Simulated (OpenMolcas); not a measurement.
# A workflow on SnH2F2 (SMILES [F][SnH2][F])

We compute a single-point energy (HF/ANO-RCC-MB), then the energy (CASSCF(2,2)/ANO-RCC-VDZP), then the energy along one coordinate (CASPT2(2,2)/ANO-RCC-VDZP), then the energy along one coordinate (SC-NEVPT2(2,2)/ANO-RCC-VDZP), then the energy along one coordinate (MC-PDFT[tPBE](2,2)/ANO-RCC-VDZP) of SnH2F2. 

The results are computed with OpenMolcas 26.06.

## (1) The structure to begin with

SnH2F2: 5 atoms, total charge 0, spin state singlet. As SMILES, `[F][SnH2][F]`. The coordinates come from a PBE0-D4/def2-TZVP relaxation.

Bond lengths: F1–Sn2 1.909 Å, Sn2–F3 1.909 Å, Sn2–H4 1.692 Å, Sn2–H5 1.692 Å. Angles: F1–Sn2–F3 103.3°, F1–Sn2–H4 107.1°, F1–Sn2–H5 107.1°, F3–Sn2–H4 107.1°, F3–Sn2–H5 107.1°, H4–Sn2–H5 123.6°.

## (2) The energy at HF/ANO-RCC-MB (DKH2) (run 1)

The input, struct.xyz:

```xyz
5

F     -0.343500    -0.356300     1.741400
Sn     0.128900    -0.073200    -0.086200
F     -1.231200     1.110700    -0.712400
H     -0.087400    -1.547100    -0.889100
H      1.583200     0.792100    -0.095000
```

The input, step1.input:

```
* F2H2Sn Hartree-Fock
&GATEWAY
Coord=struct.xyz
Basis=ANO-RCC-MB
Group=NoSym
&SEWARD
&SCF
PrOrbitals=0
&LOCALISATION
Occupied
Freeze
Pipek-Mezey
&LOCALISATION
FileOrb=$Project.LocOrb
Virtual
Pipek-Mezey
```

Command:

```bash
$ export MOLCAS_MEM=1860
$ pymolcas step1.input > step1.log
```

The program printed:

```text
--- Start Module: gateway ---
[...]
--- Stop Module: gateway /rc=_RC_ALL_IS_WELL_ ---
[...]
      Basis functions           39
[...]
       Convergence after   9 Iterations
[...]
::    Total SCF energy                              -6372.5746931786
[...]
      Total spin, S                                     0.0000000000
[...]
      Total electronic charge=   70.000000
      Total            charge=   -0.000000
[...]
      Dipole Moment (debye):
      Origin of the operator (angstrom)=   -0.0810    0.0300    0.0514
                   X=  2.6731E+00               Y= -1.3140E+00               Z= -1.7524E+00           Total=  3.4559E+00
      Quadrupole Moment (debye*angstrom):
[...]
--- Start Module: localisation ---
[...]
--- Stop Module: localisation /rc=_RC_ALL_IS_WELL_ ---
--- Start Module: localisation ---
[...]
--- Stop Module: localisation /rc=_RC_ALL_IS_WELL_ ---
[...]
```

Wall time 4.5 s (1 thread of Arm Neoverse V1, shared host); peak memory 0.41 GiB.

## (3) A single-point energy at CASSCF(2,2)/ANO-RCC-VDZP (DKH2, RICD fitting) (run 2)

struct.xyz is that of step 2.

The input, step2.input:

```
* F2H2Sn CASSCF
>>> EXPORT MOLCAS_PRINT=2
&gateway
coord=struct.xyz
basis=ANO-RCC-MB
group=NoSym
&seward
&rasscf
fileorb=$CurrDir/step1.LocOrb
alter=1
1 36 38
spin=1
nactel=2 0 0
inactive=34
ras2=2
orblisting=Nothing
>>> COPY $Project.RunFile RUNFIL1
>>> COPY $Project.RasOrb INPORB
&gateway
coord=struct.xyz
basis=ANO-RCC-VDZP
group=NoSym
ricd
&seward
>>> COPY $Project.RunFile RUNFIL2
&expbas
&rasscf
fileorb=$Project.ExpOrb
spin=1
nactel=2 0 0
inactive=34
ras2=2
orblisting=Nothing
orbappear=Compact
```

Command:

```bash
$ export MOLCAS_MEM=1860
$ pymolcas step2.input > step2.log
```

The program printed:

```text
--- Start Module: gateway ---
[...]
--- Stop Module: gateway /rc=_RC_ALL_IS_WELL_ ---
[...]
      Basis functions           39
[...]
      Number of active orbitals                  2
[...]
      Spin quantum number                      0.0
[...]
      Active orbitals                            2
[...]
      Number of CSFs                             3
[...]
      Number of root(s) required                 1
[...]
      Convergence after 10 iterations
[...]
      printout of CI-coefficients larger than  0.05 for root  1
      energy=   -6372.590882
      conf/sym  11     Coeff  Weight
             1  20   0.99142 0.98291
             3  02  -0.13074 0.01709
      Natural orbitals and occupation numbers for root  1
      sym 1:   1.965815   0.034185
      ************************************************************************************************************************
      *                                                    Final results                                                     *
[...]
::    RASSCF root number  1 Total energy:  -6372.59088188
[...]
      Basis functions           81
[...]
--- Start Module: expbas ---
[...]
--- Stop Module: expbas /rc=_RC_ALL_IS_WELL_ ---
--- Start Module: rasscf ---
[...]
      Convergence after 15 iterations
[...]
      Natural orbitals and occupation numbers for root  1
      sym 1:   1.972568   0.027432
      ************************************************************************************************************************
      *                                                    Final results                                                     *
[...]
::    RASSCF root number  1 Total energy:  -6372.79722746
[...]
      Total electronic charge=   70.000000
      Total            charge=   -0.000000
[...]
      Dipole Moment (debye):
      Origin of the operator (angstrom)=   -0.0810    0.0300    0.0514
                   X=  3.3613E+00               Y= -1.7626E+00               Z= -2.2695E+00           Total=  4.4222E+00
      Quadrupole Moment (debye*angstrom):
[...]
--- Stop Module: rasscf /rc=_RC_ALL_IS_WELL_ ---
[...]
```

Wall time 18 s (1 thread of Arm Neoverse V1, shared host); peak memory 0.41 GiB.

## (4) The energy along one coordinate at CASPT2(2,2)/ANO-RCC-VDZP (DKH2, RICD fitting, ipea shift 0.25 Eh, pt2 variant SS) (run 3)

The input, step3.inp:

```
>>> EXPORT MOLCAS_PRINT=2
>>> COPY $CurrDir/step2.RasOrb $Project.RasOrb
>>> ForEach K in (1, 2, 3, 4, 5, 6, 7, 8, 9)
&GATEWAY
Coord
$CurrDir/point$K.xyz
Basis
ANO-RCC-VDZP
Group
NoSym
RICD
&SEWARD
&RASSCF
FileOrb
$Project.RasOrb
Spin
1
Nactel
2 0 0
Inactive
34
Ras2
2
OrbListing
Nothing
OrbAppear
Compact
&CASPT2
Imaginary
0.2
Frozen
20
>>> EndDo
```

Command:

```bash
$ export MOLCAS_MEM=1860
$ pymolcas step3.inp > step3.log
```

The program printed:

```text
[...]
      Basis functions           81
[...]
      Number of active orbitals                  2
[...]
      Spin quantum number                      0.0
[...]
      Active orbitals                            2
[...]
      Number of CSFs                             3
[...]
      Number of root(s) required                 1
[...]
      Convergence after  9 iterations
[...]
      printout of CI-coefficients larger than  0.05 for root  1
      energy=   -6372.785633
      conf/sym  11     Coeff  Weight
             1  20   0.99523 0.99049
             3  02  -0.09754 0.00951
      Natural orbitals and occupation numbers for root  1
      sym 1:   1.980973   0.019027
      ************************************************************************************************************************
      *                                                    Final results                                                     *
[...]
::    RASSCF root number  1 Total energy:  -6372.78563286
[...]
      E2 (Variational):          -0.8029918584
[...]
::    CASPT2 Root  1     Total energy:  -6373.58862472
[...]
      Convergence after  8 iterations
[...]
      Natural orbitals and occupation numbers for root  1
      sym 1:   1.972585   0.027415
      ************************************************************************************************************************
      *                                                    Final results                                                     *
[...]
      Convergence after 11 iterations
[...]
      Natural orbitals and occupation numbers for root  1
      sym 1:   1.687763   0.312237
      ************************************************************************************************************************
      *                                                    Final results                                                     *
[...]
      Convergence after  9 iterations
[...]
      Natural orbitals and occupation numbers for root  1
      sym 1:   1.434979   0.565021
      ************************************************************************************************************************
      *                                                    Final results                                                     *
[...]
      Convergence after  9 iterations
[...]
      Natural orbitals and occupation numbers for root  1
      sym 1:   1.191795   0.808205
      ************************************************************************************************************************
      *                                                    Final results                                                     *
[...]
::    RASSCF root number  1 Total energy:  -6372.68337658
[...]
::    CASPT2 Root  1     Total energy:  -6373.47625694
[...]
      Convergence after  7 iterations
[...]
      Natural orbitals and occupation numbers for root  1
      sym 1:   1.049727   0.950273
      ************************************************************************************************************************
      *                                                    Final results                                                     *
[...]
::    RASSCF root number  1 Total energy:  -6372.68206135
[...]
      Dipole Moment (debye):
      Origin of the operator (angstrom)=    0.3489    2.9593    1.6472
                   X=  3.2717E+00               Y= -1.9092E+00               Z= -2.3246E+00           Total=  4.4444E+00
      Quadrupole Moment (debye*angstrom):
[...]
      E2 (Variational):          -0.7924303980
      Total energy:           -6373.4744917441
[...]
      Reference weight:           0.84304
[...]
::    CASPT2 Root  1     Total energy:  -6373.47449174
[...]
```

Run time: 2 min. Hardware: 1 thread of Arm Neoverse V1, shared host; peak memory 0.37 GiB.

The scan, from its lowest point:

| H4–Sn2 (Å) | energy (kJ/mol) |
| --- | --- |
| 1.523 | 24.2 |
| 1.692 | 0.0 |
| 1.862 | 18.9 |
| 2.115 | 79.6 |
| 2.454 | 168.8 |
| 2.877 | 251.1 |
| 3.385 | 300.0 |
| 4.061 | 319.3 |
| 5.077 | 323.9 |

## (5) The energy along one coordinate at SC-NEVPT2(2,2)/ANO-RCC-VDZP (DKH2, RICD fitting, pt2 variant SC-NEVPT2) (run 4)

The input, step4.input:

```
* F2H2Sn NEVPT2
>>> COPY $CurrDir/step2.RasOrb $Project.RasOrb
>>> ForEach K in (1, 2, 3, 4, 5, 6, 7, 8, 9)

&GATEWAY
  Coord
  $CurrDir/point$K.xyz
  Basis
  ANO-RCC-VDZP
  Group
  NoSym
  RICD

&SEWARD

&RASSCF
  FileOrb
  $Project.RasOrb
  Spin
  1
  Nactel
  2 0 0
  Inactive
  34
  Ras2
  2
  OrbListing
  Nothing
  OrbAppear
  Compact

&CASPT2
  SC-NEVPT2
  Frozen
  20
>>> EndDo
```

Command:

```bash
$ export MOLCAS_MEM=1860
$ pymolcas step4.input > step4.log
```

The program printed:

```text
--- Start Module: gateway ---
[...]
--- Stop Module: gateway /rc=_RC_ALL_IS_WELL_ ---
[...]
      Basis functions           81
[...]
      Number of active orbitals                  2
[...]
      Spin quantum number                      0.0
[...]
      Active orbitals                            2
[...]
      Number of CSFs                             3
[...]
      Number of root(s) required                 1
[...]
      Convergence after  9 iterations
[...]
      printout of CI-coefficients larger than  0.05 for root  1
      energy=   -6372.785633
      conf/sym  11     Coeff  Weight
             1  20   0.99523 0.99049
             3  02  -0.09754 0.00951
      Natural orbitals and occupation numbers for root  1
      sym 1:   1.980973   0.019027
      ************************************************************************************************************************
      *                                                    Final results                                                     *
[...]
::    RASSCF root number  1 Total energy:  -6372.78563286
[...]
      E2 (Variational):          -0.7973728880
[...]
::    SC-NEVPT2 Root  1     Total energy:  -6373.58297835
[...]
      Convergence after  8 iterations
[...]
      Natural orbitals and occupation numbers for root  1
      sym 1:   1.972585   0.027415
      ************************************************************************************************************************
      *                                                    Final results                                                     *
[...]
      Convergence after 11 iterations
[...]
      Natural orbitals and occupation numbers for root  1
      sym 1:   1.687763   0.312237
      ************************************************************************************************************************
      *                                                    Final results                                                     *
[...]
      Convergence after  9 iterations
[...]
      Natural orbitals and occupation numbers for root  1
      sym 1:   1.434979   0.565021
      ************************************************************************************************************************
      *                                                    Final results                                                     *
[...]
      Convergence after  9 iterations
[...]
      Natural orbitals and occupation numbers for root  1
      sym 1:   1.191795   0.808205
      ************************************************************************************************************************
      *                                                    Final results                                                     *
[...]
::    RASSCF root number  1 Total energy:  -6372.68337658
[...]
::    SC-NEVPT2 Root  1     Total energy:  -6373.47514938
[...]
--- Start Module: rasscf ---
[...]
      Convergence after  7 iterations
[...]
      Natural orbitals and occupation numbers for root  1
      sym 1:   1.049727   0.950273
      ************************************************************************************************************************
      *                                                    Final results                                                     *
[...]
::    RASSCF root number  1 Total energy:  -6372.68206135
[...]
      Total electronic charge=   70.000000
      Total            charge=   -0.000000
[...]
--- Stop Module: rasscf /rc=_RC_ALL_IS_WELL_ ---
[...]
      E2 (Variational):          -0.7913980586
      Total energy:           -6373.4734594047
[...]
      Reference weight:           0.84236
[...]
::    SC-NEVPT2 Root  1     Total energy:  -6373.47345940
[...]
```

Run time: 2 min. Hardware: 1 thread of Arm Neoverse V1, shared host; peak memory 0.37 GiB.

The scan, from its lowest point:

```csv
H4–Sn2 (Å),energy (kJ/mol)
1.523,26.1
1.692,0.0
1.862,17.3
2.115,76.2
2.454,163.6
2.877,244.2
3.385,291.2
4.061,309.2
5.077,313.7
```

## (6) The energy along one coordinate at MC-PDFT[tPBE](2,2)/ANO-RCC-VDZP (DKH2, RICD fitting) (run 5)

The input, step5.input:

```
* F2H2Sn MC-PDFT
>>> EXPORT MOLCAS_PRINT=2
>>> COPY $CurrDir/step2.RasOrb $Project.RasOrb
>>> ForEach K in (1, 2, 3, 4, 5, 6, 7, 8, 9)

&GATEWAY
  COORD
  $CurrDir/point$K.xyz
  BASIS
  ANO-RCC-VDZP
  GROUP
  NoSym
  RICD

&SEWARD

&RASSCF
  FILEORB
  $Project.RasOrb
  SPIN
  1
  NACTEL
  2 0 0
  INACTIVE
  34
  RAS2
  2
  ORBLISTING
  Nothing
  ORBAPPEAR
  Compact

&MCPDFT
  KSDFT
  T:PBE
>>> EndDo
```

Command:

```bash
$ export MOLCAS_MEM=1860
$ pymolcas step5.input > step5.log
```

The program printed:

```text
--- Start Module: gateway ---
[...]
--- Stop Module: gateway /rc=_RC_ALL_IS_WELL_ ---
[...]
      Basis functions           81
[...]
      Number of active orbitals                  2
[...]
      Spin quantum number                      0.0
[...]
      Active orbitals                            2
[...]
      Number of CSFs                             3
[...]
      Number of root(s) required                 1
[...]
      Convergence after  9 iterations
[...]
      printout of CI-coefficients larger than  0.05 for root  1
      energy=   -6372.785633
      conf/sym  11     Coeff  Weight
             1  20   0.99523 0.99049
             3  02  -0.09754 0.00951
      Natural orbitals and occupation numbers for root  1
      sym 1:   1.980973   0.019027
      ************************************************************************************************************************
      *                                                    Final results                                                     *
[...]
::    RASSCF root number  1 Total energy:  -6372.78563286
[...]
::    MCPDFT root number  1 Total energy:  -6375.77069590
[...]
      Convergence after  8 iterations
[...]
      Natural orbitals and occupation numbers for root  1
      sym 1:   1.972585   0.027415
      ************************************************************************************************************************
      *                                                    Final results                                                     *
[...]
      Convergence after 11 iterations
[...]
      Natural orbitals and occupation numbers for root  1
      sym 1:   1.687763   0.312237
      ************************************************************************************************************************
      *                                                    Final results                                                     *
[...]
      Convergence after  9 iterations
[...]
      Natural orbitals and occupation numbers for root  1
      sym 1:   1.434979   0.565021
      ************************************************************************************************************************
      *                                                    Final results                                                     *
[...]
      Convergence after  9 iterations
[...]
      Natural orbitals and occupation numbers for root  1
      sym 1:   1.191795   0.808205
      ************************************************************************************************************************
      *                                                    Final results                                                     *
[...]
::    RASSCF root number  1 Total energy:  -6372.68337658
[...]
::    MCPDFT root number  1 Total energy:  -6375.65867530
[...]
      Convergence after  7 iterations
[...]
      Natural orbitals and occupation numbers for root  1
      sym 1:   1.049727   0.950273
      ************************************************************************************************************************
      *                                                    Final results                                                     *
[...]
::    RASSCF root number  1 Total energy:  -6372.68206135
[...]
      Total electronic charge=   70.000000
      Total            charge=   -0.000000
[...]
      Dipole Moment (debye):
      Origin of the operator (angstrom)=    0.3489    2.9593    1.6472
                   X=  3.2717E+00               Y= -1.9092E+00               Z= -2.3246E+00           Total=  4.4444E+00
      Quadrupole Moment (debye*angstrom):
[...]
::    MCPDFT root number  1 Total energy:  -6375.65780684
[...]
```

Wall time 2 min (1 thread of Arm Neoverse V1, shared host); peak memory 0.37 GiB.

The scan, from its lowest point:

```
H4–Sn2 (Å)  energy (kJ/mol)
     1.523             27.5
     1.692              0.0
     1.862             14.8
     2.115             70.8
     2.454            158.8
     2.877            247.0
     3.385            302.5
     4.061            321.6
     5.077            323.9
```

## (7) Results

```
                                                         quantity           value
                               run 1, HF/ANO-RCC-MB: total energy  -6372.57469 Eh
                              run 1, HF/ANO-RCC-MB: dipole moment          3.46 D
                                run 1, HF/ANO-RCC-MB: HOMO energy       -13.52 eV
                                run 1, HF/ANO-RCC-MB: LUMO energy         3.38 eV
                              run 1, HF/ANO-RCC-MB: HOMO–LUMO gap        16.90 eV
                    run 2, CASSCF(2,2)/ANO-RCC-VDZP: total energy  -6372.79723 Eh
  run 2, CASSCF(2,2)/ANO-RCC-VDZP: dipole moment (CASSCF density)          4.42 D
       run 3, CASPT2(2,2)/ANO-RCC-VDZP: lowest energy of the scan  -6373.59786 Eh
    run 4, SC-NEVPT2(2,2)/ANO-RCC-VDZP: lowest energy of the scan  -6373.59293 Eh
run 5, MC-PDFT[tPBE](2,2)/ANO-RCC-VDZP: lowest energy of the scan  -6375.78116 Eh
```
